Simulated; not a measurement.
# YSb2: one candidate structure

Where does YSb2 go from the start given, 3R molybdenite type (R3m, No. 160)?

Computed with an electronic-structure code (DFT PBE, scalar-relativistic, plane waves, PAW, unless a step's input says otherwise).

**1. The starting structure**

Symmetry: R3m, No. 160, trigonal system. The conventional cell has a = 3.581 Å, b = 3.581 Å, c = 20.797 Å, α = 90.00°, β = 90.00°, γ = 120.00°. Y (site symmetry 3m) has 6 Sb at 2.68 Å as nearest neighbours. Around Sb (site symmetry 3m) lie 3 Y at 2.68 Å.

Structure file:

```cif
data_structure
_symmetry_space_group_name_H-M 'R3m:H'
_symmetry_Int_Tables_number 160
_cell_length_a 3.5810
_cell_length_b 3.5810
_cell_length_c 20.7975
_cell_angle_alpha 90.000
_cell_angle_beta 90.000
_cell_angle_gamma 120.000
_cell_volume 230.96
loop_
_atom_site_label
_atom_site_type_symbol
_atom_site_symmetry_multiplicity
_atom_site_Wyckoff_symbol
_atom_site_fract_x
_atom_site_fract_y
_atom_site_fract_z
_atom_site_occupancy
Y1 Y 3 a 0.00000 0.00000 0.00000 1
Sb1 Sb 3 a 0.66667 0.33333 0.08173 1
Sb2 Sb 3 a 0.33333 0.66667 0.25157 1
```

**2. Quick check of gap, pressure and forces**

The input, input.yaml:

```yaml
crystal:
  lattice:
    - [1.7904877826, 1.0337386032, 6.9324976796]
    - [-1.7904877826, 1.0337386032, 6.9324976796]
    - [0.0, -2.0674772065, 6.9324976796]
  atoms:
    - { symbol: "Y", position: [0.0, 0.0, 0.0] }
    - { symbol: Sb, position: [0.7484, 0.7484, 0.7484] }
    - { symbol: Sb, position: [0.5849, 0.5849, 0.5849] }
basis:
  ecutwfc: 420
kpoints:
  mp_grid: { grid: [6, 6, 6] }
hamiltonian:
  xc: pbe
scf:
  occupations: { method: gaussian, width: 0.1 }
  lower_state_search: "off"
output:
  forces: true
  stress: true
  eigenvalues: true
```

On the command line:

```sh
$ dft run input.yaml --threads 1 --pin off --max-ram 2560MiB --backend cpu --events-out ev --progress --plain --runs-dir out
```

The program printed (excerpt; [...] marks lines left out):

```text
Warning: RAYON_NUM_THREADS=1 ignored (pool sized by the plan → 1); use --threads N
[...]
Pseudopotentials: kind: paw
Pseudopotential: Y, paw, valence charge 11, recommended cutoff 420 eV (normal), Y.paw
Pseudopotential: Sb, paw, valence charge 15, recommended cutoff 420 eV (normal), Sb.paw
Functional definition: PBE
[...]
Crystal: 3 atoms, lattice volume = 76.988 Å³
Basis set: ecut = 420 eV, 1469 PW (Γ), FFT grids on a1−a3, a2−a3, a3, exchange–correlation on 48×48×100 points (8 copies of the dense FFT grid, shifted against one another)
Bands: 25, of which v1, the nominal top of the filled ones, is band 21 counted from 1 (20 counted from 0)
Symmetry: 6 space group operations
Space group: R3m (ITA 160), of the structure as read, at distance tolerance 4.3e-5 Å
k-points: 32 of 216 (time reversal used)
[...]
SCF iter   1: F=—  HF=-16815.053160 eV  |F-HF|=—  |Δ(HF+E_count)|=         —  Δρ=7.25e-3  dr2=1.60e-1  ethr=1.77e-3  ⟨swp⟩=6.0  Hψ=3546  notcnv=0
[...]
SCF iter   7: F=-16815.023038 eV  HF=-16815.023038 eV  |F-HF|=1.89e-8  |Δ(HF+E_count)|=   2.02e-8  Δρ=8.93e-6  dr2=7.51e-8  ethr=2.44e-10  ⟨swp⟩=7.5  Hψ=3845  notcnv=0
[...]
SCF converged after 7 iterations
Free energy (F): -16815.023038 eV
[...]
E sigma→0 (E₀):  -16815.015228 eV
Entropy (-TS):   -0.015619 eV (-5.206 meV/atom)
Fermi energy:    11.687014 eV
[...]
--- Forces (eV/Å), atoms counted from 1 ---
  atom   1  Y      0.00000000     0.00000000    -0.04705170
  atom   2  Sb     0.00000000    -0.00000000     5.10401811
  atom   3  Sb    -0.00000000     0.00000000    -5.05660056
[...]
--- Stress (GPa, compression-positive) ---
       28.578292       0.000000      -0.000000
        0.000000      28.578292      -0.000000
       -0.000000      -0.000000      33.215722
  P = ⅓ Tr σ = 30.1241 GPa (301.241 kbar)
--- Band table (eV; the first three rows and the last of 32) ---
  k-point 0: bands = ["-29.7024", "-17.1521", "-17.1521", "-17.1389", "-17.1218", "-17.1218", "-17.0950", "-17.0631", "-17.0631", "-17.0580", "-17.0580", "-10.3069", "-9.7247", "-9.7247", "0.3996", "2.6082", "6.7348", "11.4424", "11.4424", "12.9182", "12.9182", "13.0383", "13.1782", [...]
[...]
```

It took 10 s on 1 thread of Arm Neoverse N1, shared host; peak memory 0.39 GiB.

The probe gives pressure 30.1 GPa, largest force 5.10 eV/Å, gap on this mesh none (metal). Stress or forces are large, so a loose relaxation on a coarse mesh comes first.

**3. Coarse relaxation**

input.yaml: that of step 2 with these lines changed.

```diff
@@ -22 +22,6 @@
   eigenvalues: true
+relax:
+  adjacent_minimum: "off"
+  f_tol: 0.04
+  max_steps: 70
+  cell: { stress_tol: 0.4 }
```

On the command line:

```sh
$ dft run input.yaml --threads 1 --pin off --max-ram 2560MiB --backend cpu --events-out ev --progress --plain --runs-dir out
```

The program printed:

```text
Warning: RAYON_NUM_THREADS=1 ignored (pool sized by the plan → 1); use --threads N
basis.fft_grid_basis auto: the FFT boxes are laid along the combinations [[1, 0, -1], [0, 1, -1], [0, 0, 1]] of the cell's own vectors, 3.581, 3.581 and 7.234 Å long. The dense box has 24×24×50 points. Along the cell's own vectors, as sized, it would have 50×50×50, 4.34 times as many. Of the 6 symmetry operations that the crystal satisfies within crystal.symmetry.tolerance (time reversal apart; of a slab, those that keep its plane) the dense box along the cell's own vectors carries 6, and the one as laid loses 4 of those. basis.fft_grid_basis: typed keeps the cell's own vectors: state it where this run's energies or levels are differenced outside the engine with another run's, or held beside a run that keeps those vectors.
Engine: dft, aarch64-unknown-linux-gnu
[... 4 set-up lines as earlier in the session ...]
  parameter kappa = 0.804
  parameter beta = 0.06672455060314922
  exchange = pbe_x(kappa = kappa, mu = beta*pi^2/3)
  correlation = pbe_c(beta = beta)
Crystal: 3 atoms, lattice volume = 76.988 Å³
Basis set: ecut = 420 eV, 1469 PW (Γ), FFT grids on a1−a3, a2−a3, a3, exchange–correlation on 48×48×100 points (8 copies of the dense FFT grid, shifted against one another)
Bands: 25, of which v1, the nominal top of the filled ones, is band 21 counted from 1 (20 counted from 0)
[... 2 set-up lines as earlier in the session ...]
k-points: 32 of 216 (time reversal used)
Non-local potential: Y, projectors of the file, l = 0: 3, l = 1: 2, l = 2: 2, l = 3: 1
Non-local potential: Sb, projectors of the file, l = 0: 2, l = 1: 2, l = 2: 2, l = 3: 2
PAW form: soft (Blöchl's): semilocal exchange-correlation on the pseudo side does not see the compensation charge
PAW one-centre angular grid: Y, 590 points (default); XC on 64 Gauss nodes
PAW one-centre angular grid: Sb, 590 points (default); XC on 64 Gauss nodes
Initial density: superposition of atomic densities (neutral atoms: chi_scale 0, normalization atom), corrected by the library's trained network
Initial wavefunctions: pseudopotential atomic-orbital guess
Functional: x = pbe(κ = 0.804, μ = 0.2195149727645171), c = pbe(β = 0.06672455060314922)
SCF iter   1: F=—  HF=-16815.053160 eV  |F-HF|=—  |Δ(HF+E_count)|=         —  Δρ=7.25e-3  dr2=1.60e-1  ethr=1.77e-3  ⟨swp⟩=6.0  Hψ=3546  notcnv=0
preconditioner: auto → LDOS  [metal: Δε(μ)=0.095 eV  Ē_g=6.887 eV  σ=0.100 eV  W_gap=0.50  n_scr=22 (ndim 8)  ℏωp=15.3 eV  f_vac=0.013  D(μ)=2.54/eV (n_scr^D=22)  β→1.0]
SCF iter   2: F=—  HF=-16815.030191 eV  |F-HF|=—  |Δ(HF+E_count)|=   2.30e-2  Δρ=5.53e-3  dr2=4.66e-2  ethr=3.91e-4  ⟨swp⟩=3.0  Hψ=1811  notcnv=0  defer=7
SCF iter   3: F=—  HF=-16815.023970 eV  |F-HF|=—  |Δ(HF+E_count)|=   6.22e-3  Δρ=1.72e-3  dr2=6.35e-3  ethr=1.14e-4  ⟨swp⟩=2.0  Hψ=1545  notcnv=0  defer=7
SCF iter   4: F=—  HF=-16815.023031 eV  |F-HF|=—  |Δ(HF+E_count)|=   9.39e-4  Δρ=3.90e-4  dr2=2.92e-4  ethr=1.55e-5  ⟨swp⟩=2.8  Hψ=1429  notcnv=0  defer=7
SCF iter   5: F=—  HF=-16815.023040 eV  |F-HF|=—  |Δ(HF+E_count)|=   8.99e-6  Δρ=8.03e-5  dr2=6.53e-6  ethr=7.13e-7  ⟨swp⟩=2.0  Hψ=928  notcnv=0  defer=7
SCF iter   6: F=—  HF=-16815.023038 eV  |F-HF|=—  |Δ(HF+E_count)|=   2.43e-6  Δρ=2.63e-5  dr2=6.07e-7  ethr=1.59e-8  ⟨swp⟩=2.8  Hψ=1484  notcnv=0  defer=7
SCF iter   7: F=-16815.023038 eV  HF=-16815.023038 eV  |F-HF|=1.89e-8  |Δ(HF+E_count)|=   1.99e-8  Δρ=8.93e-6  dr2=7.51e-8  ethr=2.44e-10  ⟨swp⟩=7.5  Hψ=3845  notcnv=0
SCF 1 converged in 7 iterations: F = -16815.023038 eV  dr2 = 7.51e-8
relax step   1: F+E_penalty+E_count = -16815.02303790 eV  Δ(F+E_penalty+E_count) = +0.000e0 eV  max|allowed force component| = 5.104e0 eV/Å  Δτ_max = 0.0000 Å  P = +30.124 GPa  Ω = 76.988 Å³  (7 SCF iters, dr2 threshold 1.00e-7 eV, accepted)
Crystal: 3 atoms, lattice volume = 84.139 Å³
Basis set: ecut = 420 eV, 1667 PW (Γ), FFT grids on a1−a3, a2−a3, a3, exchange–correlation on 48×48×100 points (8 copies of the dense FFT grid, shifted against one another)
Initial density: handed on by an earlier stage of this run
Initial wavefunctions: those handed on with the density
SCF iter   1: F=—  HF=-16817.674366 eV  |F-HF|=—  |Δ(HF+E_count)|=         —  Δρ=1.85e-2  dr2=1.84e0  ethr=3.10e-3  ⟨swp⟩=6.9  Hψ=3716  notcnv=0
preconditioner: auto → Kerker (q_TF=auto, 2.420 Å⁻¹)  [metal: Δε(μ)=0.026 eV  Ē_g=6.637 eV  σ=0.100 eV  W_gap=0.15  n_scr=22 (ndim 8)  ℏωp=14.6 eV  f_vac=0.004  D(μ)=3.76/eV (n_scr^D=36)]
SCF iter   2: F=—  HF=-16817.478323 eV  |F-HF|=—  |Δ(HF+E_count)|=   1.96e-1  Δρ=1.08e-2  dr2=7.07e-1  ethr=3.10e-3  ⟨swp⟩=1.7  Hψ=1089  notcnv=0  defer=19
SCF iter   3: F=—  HF=-16817.365683 eV  |F-HF|=—  |Δ(HF+E_count)|=   1.13e-1  Δρ=2.40e-3  dr2=1.10e-2  ethr=1.72e-3  ⟨swp⟩=2.6  Hψ=1036  notcnv=0  defer=19
SCF iter   4: F=—  HF=-16817.365205 eV  |F-HF|=—  |Δ(HF+E_count)|=   4.79e-4  Δρ=9.75e-4  dr2=3.94e-3  ethr=2.69e-5  ⟨swp⟩=2.1  Hψ=992  notcnv=0  defer=18
SCF iter   5: F=—  HF=-16817.364898 eV  |F-HF|=—  |Δ(HF+E_count)|=   3.07e-4  Δρ=3.25e-4  dr2=2.33e-4  ethr=9.61e-6  ⟨swp⟩=2.0  Hψ=888  notcnv=0  defer=18
SCF iter   6: F=—  HF=-16817.364965 eV  |F-HF|=—  |Δ(HF+E_count)|=   6.66e-5  Δρ=1.13e-4  dr2=2.27e-5  ethr=5.67e-7  ⟨swp⟩=2.9  Hψ=1357  notcnv=0  defer=18
SCF iter   7: F=—  HF=-16817.364978 eV  |F-HF|=—  |Δ(HF+E_count)|=   1.33e-5  Δρ=4.21e-5  dr2=2.37e-6  ethr=5.53e-8  ⟨swp⟩=2.0  Hψ=986  notcnv=0  defer=18
SCF iter   8: F=—  HF=-16817.364980 eV  |F-HF|=—  |Δ(HF+E_count)|=   2.32e-6  Δρ=1.60e-5  dr2=6.06e-7  ethr=7.32e-10  ⟨swp⟩=8.4  Hψ=3721  notcnv=0
SCF iter   9: F=-16817.364980 eV  HF=-16817.364980 eV  |F-HF|=2.77e-8  |Δ(HF+E_count)|=   7.75e-8  Δρ=4.50e-6  dr2=4.48e-8  ethr=7.32e-10  ⟨swp⟩=5.8  Hψ=2886  notcnv=0
SCF 2 converged in 9 iterations: F = -16817.364980 eV  dr2 = 4.48e-8
relax step   2: F+E_penalty+E_count = -16817.36498033 eV  Δ(F+E_penalty+E_count) = -2.342e0 eV  max|allowed force component| = 2.503e0 eV/Å  Δτ_max = 0.1950 Å  P = +10.867 GPa  Ω = 84.139 Å³  energy of the carried Pulay correction = -1.337e-3 eV  (9 SCF iters, dr2 threshold 3.00e-7 eV, accepted)
Crystal: 3 atoms, lattice volume = 85.659 Å³
Basis set: ecut = 420 eV, 1675 PW (Γ), FFT grids on a1−a3, a2−a3, a3, exchange–correlation on 48×48×100 points (8 copies of the dense FFT grid, shifted against one another)
iter 1 solved again at ethr=3.00e-4 eV; its pass at ethr=3.10e-3 eV (dr2=1.23e-1 eV) is discarded
SCF iter   1: F=—  HF=-16818.230169 eV  |F-HF|=—  |Δ(HF+E_count)|=         —  Δρ=9.13e-3  dr2=1.23e-1  ethr=3.00e-4  ⟨swp⟩=1.0  Hψ=5245  notcnv=0
preconditioner: auto → Kerker (q_TF=auto, 2.413 Å⁻¹)  [metal: Δε(μ)=0.062 eV  Ē_g=6.252 eV  σ=0.100 eV  W_gap=0.34  n_scr=22 (ndim 8)  ℏωp=14.5 eV  f_vac=0.000  D(μ)=2.18/eV (n_scr^D=16)]
SCF iter   2: F=—  HF=-16818.214301 eV  |F-HF|=—  |Δ(HF+E_count)|=   1.59e-2  Δρ=5.33e-3  dr2=4.01e-2  ethr=2.99e-4  ⟨swp⟩=1.3  Hψ=809  notcnv=0
SCF iter   3: F=—  HF=-16818.206937 eV  |F-HF|=—  |Δ(HF+E_count)|=   7.36e-3  Δρ=7.78e-4  dr2=6.81e-4  ethr=9.78e-5  ⟨swp⟩=2.0  Hψ=923  notcnv=0
SCF iter   4: F=—  HF=-16818.206972 eV  |F-HF|=—  |Δ(HF+E_count)|=   3.52e-5  Δρ=2.39e-4  dr2=9.49e-5  ethr=1.66e-6  ⟨swp⟩=2.1  Hψ=1047  notcnv=0
SCF iter   5: F=—  HF=-16818.206949 eV  |F-HF|=—  |Δ(HF+E_count)|=   2.33e-5  Δρ=7.41e-5  dr2=1.15e-5  ethr=2.31e-7  ⟨swp⟩=3.0  Hψ=1426  notcnv=0
SCF iter   6: F=—  HF=-16818.206948 eV  |F-HF|=—  |Δ(HF+E_count)|=   8.37e-7  Δρ=2.05e-5  dr2=6.13e-7  ethr=2.81e-8  ⟨swp⟩=2.1  Hψ=951  notcnv=0
SCF iter   7: F=-16818.206948 eV  HF=-16818.206948 eV  |F-HF|=3.84e-8  |Δ(HF+E_count)|=   9.83e-8  Δρ=6.73e-6  dr2=9.86e-8  ethr=7.32e-10  ⟨swp⟩=7.2  Hψ=3209  notcnv=0
SCF 3 converged in 7 iterations: F = -16818.206948 eV  dr2 = 9.86e-8
relax step   3: F+E_penalty+E_count = -16818.20694800 eV  Δ(F+E_penalty+E_count) = -8.420e-1 eV  max|allowed force component| = 7.464e-1 eV/Å  Δτ_max = 0.1947 Å  P = +3.218 GPa  Ω = 85.659 Å³  energy of the carried Pulay correction = -1.606e-3 eV  (7 SCF iters, dr2 threshold 3.00e-7 eV, accepted)
[... from here on, the SCF cycles and remarks between the steps are left out ...]
relax step   4: F+E_penalty+E_count = -16818.37515933 eV  Δ(F+E_penalty+E_count) = -1.682e-1 eV  max|allowed force component| = 2.250e-1 eV/Å  Δτ_max = 0.0872 Å  P = +0.207 GPa  Ω = 86.343 Å³  energy of the carried Pulay correction = -1.726e-3 eV  (6 SCF iters, dr2 threshold 3.00e-7 eV, accepted)
relax step   5: F+E_penalty+E_count = -16818.41262342 eV  Δ(F+E_penalty+E_count) = -3.746e-2 eV  max|allowed force component| = 2.430e-1 eV/Å  Δτ_max = 0.0244 Å  P = -0.576 GPa  Ω = 87.493 Å³  energy of the carried Pulay correction = -1.924e-3 eV  (6 SCF iters, dr2 threshold 3.00e-7 eV, accepted)
relax step   6: F+E_penalty+E_count = -16818.43106864 eV  Δ(F+E_penalty+E_count) = -1.845e-2 eV  max|allowed force component| = 8.960e-2 eV/Å  Δτ_max = 0.0424 Å  P = -0.435 GPa  Ω = 88.228 Å³  energy of the carried Pulay correction = -2.050e-3 eV  (6 SCF iters, dr2 threshold 3.00e-7 eV, accepted)
relax step   7: F+E_penalty+E_count = -16818.43814258 eV  Δ(F+E_penalty+E_count) = -7.074e-3 eV  max|allowed force component| = 6.659e-2 eV/Å  Δτ_max = 0.0365 Å  P = -0.151 GPa  Ω = 88.176 Å³  energy of the carried Pulay correction = -2.041e-3 eV  (6 SCF iters, dr2 threshold 3.00e-7 eV, accepted)
relax step   8: F+E_penalty+E_count = -16818.43974464 eV  Δ(F+E_penalty+E_count) = -1.602e-3 eV  max|allowed force component| = 2.403e-2 eV/Å  Δτ_max = 0.0139 Å  P = +0.033 GPa  Ω = 87.453 Å³  energy of the carried Pulay correction = -1.918e-3 eV  (6 SCF iters, dr2 threshold 2.77e-7 eV, accepted)
relax step   9: F+E_penalty+E_count = -16818.46073270 eV  Δ(F+E_penalty+E_count) = -2.099e-2 eV  max|allowed force component| = 2.257e-2 eV/Å  Δτ_max = 0.0000 Å  P = +0.468 GPa  Ω = 87.453 Å³  stress off target by 1.24e0 GPa  SCF on the basis re-selected at this cell (its energy is not comparable with the rows above)  (6 SCF iters)
relax step  10: F+E_penalty+E_count = -16818.46703746 eV  Δ(F+E_penalty+E_count) = -6.305e-3 eV  max|allowed force component| = 5.958e-2 eV/Å  Δτ_max = 0.0203 Å  P = +0.125 GPa  Ω = 88.566 Å³  energy of the carried Pulay correction = -1.528e-4 eV  (6 SCF iters, dr2 threshold 3.00e-7 eV, accepted)
relax step  11: F+E_penalty+E_count = -16818.46790595 eV  Δ(F+E_penalty+E_count) = -8.685e-4 eV  max|allowed force component| = 5.787e-3 eV/Å  Δτ_max = 0.0166 Å  P = -0.105 GPa  Ω = 89.600 Å³  energy of the carried Pulay correction = -3.104e-4 eV  (6 SCF iters, dr2 threshold 2.22e-7 eV, accepted)
iter 1 solved again at ethr=1.15e-7 eV; its pass at ethr=3.10e-3 eV (dr2=4.71e-5 eV) is discarded
SCF iter   1: F=—  HF=-16818.468171 eV  |F-HF|=—  |Δ(HF+E_count)|=         —  Δρ=2.36e-5  dr2=1.99e-7  ethr=1.15e-7  ⟨swp⟩=3.8  Hψ=5842  notcnv=0
preconditioner: auto → Kerker (q_TF=auto, 2.395 Å⁻¹)  [metal: Δε(μ)=0.025 eV  Ē_g=5.996 eV  σ=0.100 eV  W_gap=0.14  n_scr=24 (ndim 8)  ℏωp=14.1 eV  f_vac=0.001  D(μ)=1.40/eV (n_scr^D=4)]
SCF iter   2: F=—  HF=-16818.468178 eV  |F-HF|=—  |Δ(HF+E_count)|=   6.77e-6  Δρ=1.29e-5  dr2=8.37e-8  ethr=4.85e-10  ⟨swp⟩=2.0  Hψ=1330  notcnv=0
SCF iter   3: F=—  HF=-16818.468178 eV  |F-HF|=—  |Δ(HF+E_count)|=   1.87e-7  Δρ=2.54e-6  dr2=1.45e-8  ethr=2.04e-10  ⟨swp⟩=2.0  Hψ=996  notcnv=0
SCF iter   4: F=—  HF=-16818.468178 eV  |F-HF|=—  |Δ(HF+E_count)|=   7.06e-9  Δρ=1.20e-6  dr2=4.73e-9  ethr=3.53e-11  ⟨swp⟩=2.0  Hψ=996  notcnv=0
SCF iter   5: F=-16818.468178 eV  HF=-16818.468178 eV  |F-HF|=2.29e-10  |Δ(HF+E_count)|=  9.79e-10  Δρ=2.89e-7  dr2=3.41e-10  ethr=4.68e-12  ⟨swp⟩=4.8  Hψ=2520  notcnv=0
SCF 12 converged in 5 iterations: F = -16818.468178 eV  dr2 = 3.41e-10
relax step  12: F+E_penalty+E_count = -16818.46817808 eV  Δ(F+E_penalty+E_count) = -2.721e-4 eV  max|allowed force component| = 5.779e-3 eV/Å  Δτ_max = 0.0000 Å  P = -0.109 GPa  Ω = 89.600 Å³  stress off target by 2.03e-1 GPa  SCF on the basis re-selected at this cell (its energy is not comparable with the rows above)  (5 SCF iters)
basis re-selected at this cell: Δ(F+E_penalty+E_count) = -2.721e-4 eV, ΔP = -0.004 GPa vs the last step (what re-selecting the basis moved, of the pressure what is left beyond the Pulay correction that the steps carried, after the strain that the cell walked since its last selection, with what the two solves' SCF thresholds leave and, on support functions, any second-order correction that the steps lacked; it is no measure of the basis error at this ecutwfc). This SCF's stress stands 2.03e-1 GPa from its target on what of the cell is left free (relax.cell.stress_tol is 4.00e-1 GPa) and its largest allowed force component is 5.78e-3 eV/Å (relax.f_tol is 4.00e-2 eV/Å): within both
SCF converged after 5 iterations
Free energy (F): -16818.468178 eV
Harris-Foulkes:  -16818.468178 eV  (|F-HF|=2.29e-10)
Internal energy: -16818.461165 eV  (E = F + TS)
E sigma→0 (E₀):  -16818.464672 eV
Entropy (-TS):   -0.007013 eV (-2.338 meV/atom)
Fermi energy:    9.892031 eV
--- Per-component energies (eV) ---
  E_band       = -441.288859
  E_kinetic    = 718.929128
  E_local      = -3767.297302  (includes V_loc(G=0)·N_el)
  E_nonlocal   = 773.453071
  E_hartree    = 1633.123269
  E_xc         = -450.373628
  E_vxc        = -391.755645  (∫ρ·V_xc dr)
  E_paw        = -11975.340845  (= ΣΔE_a)
  E_vpaw       = -1040.864766  (= ΣTr[D̂ρ^β])
  E_aug_tail   = -0.000000  (compensation charges beyond the density's cutoff)
  E_ewald      = -3750.954858
  E_smearing   = -0.007013  (= −TS)
  E_closure    = -0.000000  (closes the sum)
  Σ components = -16818.468178   (vs F -16818.468178, Δ=0.00e0)
--- Forces (eV/Å), atoms counted from 1 ---
  atom   1  Y     -0.00000000     0.00000000    -0.00573558
  atom   2  Sb    -0.00000000    -0.00000000     0.00577969
  atom   3  Sb     0.00000000     0.00000000    -0.00004290
  max |Σ_I F_I| component: 1.21e-6 eV/Å
--- Stress (GPa, compression-positive) ---
       -0.203282      -0.000000       0.000000
       -0.000000      -0.203282      -0.000000
        0.000000      -0.000000       0.079697
  P = ⅓ Tr σ = -0.1090 GPa (-1.090 kbar)
--- Band table (eV; the first three rows and the last of 32) ---
  k-point 0: bands = ["-32.7034", "-18.8600", "-18.8600", "-18.8547", "-18.8547", "-18.7371", "-18.7371", "-18.7331", "-18.7331", "-18.7231", "-18.7190", "-12.7628", "-12.4776", "-12.4776", "-0.9649", "-0.1088", "5.2325", "9.0979", "9.1951", "11.4294", "11.4294", "12.8055", "12.8055", "14.6191", "14.6191"]
  k-point 1: bands = ["-32.6884", "-18.8608", "-18.8556", "-18.8484", "-18.8431", "-18.7424", "-18.7385", "-18.7383", "-18.7343", "-18.7163", "-18.7123", "-12.7337", "-12.6235", "-12.5102", "-0.5281", "0.2395", "5.7851", "9.0300", "9.6821", "10.1587", "10.9260", "11.8439", "11.9987", "12.4859", "14.0241"]
  k-point 2: bands = ["-32.6582", "-18.8635", "-18.8582", "-18.8250", "-18.8198", "-18.7526", "-18.7487", "-18.7412", "-18.7367", "-18.7021", "-18.6982", "-12.9029", "-12.6752", "-12.5744", "0.6696", "1.1902", "6.9470", "7.4157", "7.7437", "9.2371", "9.8778", "10.9465", "12.0566", "12.0857", "13.7711"]
  k-point 31: bands = ["-32.7034", "-18.8600", "-18.8600", "-18.8547", "-18.8547", "-18.7373", "-18.7373", "-18.7329", "-18.7329", "-18.7233", "-18.7188", "-12.7628", "-12.4776", "-12.4776", "-0.6581", "-0.5124", "6.4150", "6.7661", "10.3892", "11.4152", "11.4152", "12.8713", "12.8713", "14.3863", "14.3863"]
--- Relaxed structure (10 steps of the walk, 10 accepted, 2 SCFs on fresh bases) ---
  F+E_penalty+E_count = -16818.46817808 eV   max|allowed force component| = 5.779e-3 eV/Å   (the final SCF, on the basis selected at the relaxed cell)
  cell:  # Å, volume = 89.6003 Å³
    - [1.7499648047316845, 1.010342651063904, 8.44617626391777]
    - [-1.7499648047316845, 1.010342651063904, 8.44617626391777]
    - [-3.2558744647289154e-33, -2.020685302188724, 8.446176263910484]
  atoms:
    - { symbol: Y, position: [0.0001240973478533038, 0.0001240973478533038, 0.0001240973478533037] }
    - { symbol: Sb, position: [0.7652493976145924, 0.7652493976145924, 0.7652493976145924] }
    - { symbol: Sb, position: [0.5679265050375539, 0.5679265050375539, 0.567926505037554] }
```

It took 2.4 min on 1 thread of Arm Neoverse N1, shared host; peak memory 0.43 GiB.

Step by step:

```csv
step,E - E(step 1) (eV/cell),largest force component (eV/Å),pressure (GPa),volume (Å³)
1,0.0000,5.1039,30.12,76.99
2,-2.3419,2.5031,10.87,84.14
3,-3.1839,0.7464,3.22,85.66
4,-3.3521,0.2250,0.21,86.34
5,-3.3896,0.2430,-0.58,87.49
6,-3.4080,0.0896,-0.44,88.23
7,-3.4151,0.0666,-0.15,88.18
8,-3.4167,0.0240,0.03,87.45
9,-3.4377,0.0226,0.47,87.45
10,-3.4440,0.0596,0.12,88.57
11,-3.4449,0.0058,-0.10,89.60
12,-3.4451,0.0058,-0.11,89.60
```

Step 1 is the start. Steps 9, 12 each repeat the geometry before them on a plane-wave basis chosen anew, so the energy can jump there without any move.

Lengths and angles in the start's conventional setting:

|  | before | after | change |
| --- | --- | --- | --- |
| a (Å) | 3.581 | 3.500 | -2.3 % |
| b (Å) | 3.581 | 3.500 | -2.3 % |
| c (Å) | 20.797 | 25.339 | +21.8 % |
| volume (Å³/atom) | 25.66 | 29.87 | +16.4 % |
| shortest distance (Å) | 2.677 | 3.210 | +19.9 % |
| space group (0.01 Å) | R3m | R3m | same |

The run keeps the 6 symmetry operations of the start, so it could not have lowered the symmetry.

(Continued in part 2 of 2.)
